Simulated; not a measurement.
# LuPt: the cost of one run

Method: DFT PBE, scalar-relativistic, plane waves, PAW.

## Step 1: The structure to begin with

The structure is hexagonal, space group P6/mmm (No. 191). Conventional cell: a = 3.043 Å, b = 3.043 Å, c = 4.831 Å, α = 90.00°, β = 90.00°, γ = 120.00°. Lu (site symmetry 6/mmm) has 2 Pt at 2.42 Å as nearest neighbours. Pt (site symmetry 6/mmm) has 2 Lu at 2.42 Å as nearest neighbours.

Structure file:

```
Lu Pt
1.0
     3.04282    0.00000    0.00000
    -1.52141    2.63516    0.00000
     0.00000    0.00000    4.83116
Lu Pt
1 1
Direct
  0.00000 0.00000 0.00000
  0.00000 0.00000 0.50000
```

A structure generator made this guess: random cell by space group and Wyckoff sites (P6/mmm, No. 191). Lengths come from tabulated atomic sizes and are only a guess.

## Step 2: The guess as it stands, on a coarse mesh

Contents of input.yaml:

```yaml
crystal:
  lattice:
    - [3.04281564, 0.0, 0.0]
    - [-1.52140782, 2.63515564, 0.0]
    - [0.0, 0.0, 4.83116283]
  atoms:
    - { symbol: Lu, position: [0.0, 0.0, 0.0] }
    - { symbol: Pt, position: [0.0, 0.0, 0.5] }
basis:
  ecutwfc: 420
kpoints:
  mp_grid: { grid: [6, 6, 4] }
hamiltonian:
  xc: pbe
scf:
  occupations: { method: gaussian, width: 0.1 }
  lower_state_search: "off"
output:
  forces: true
  stress: true
  eigenvalues: true
```

The run is started by

```bash
$ dft run input.yaml --threads 1 --pin off --max-ram 2560MiB --backend cpu --events-out ev --progress --plain --runs-dir out
```

**Question.** How long does this run take on 1 thread of Arm Neoverse V1, shared host, and how much memory does it need?

About 1.9 s, with a peak of 0.31 GiB.
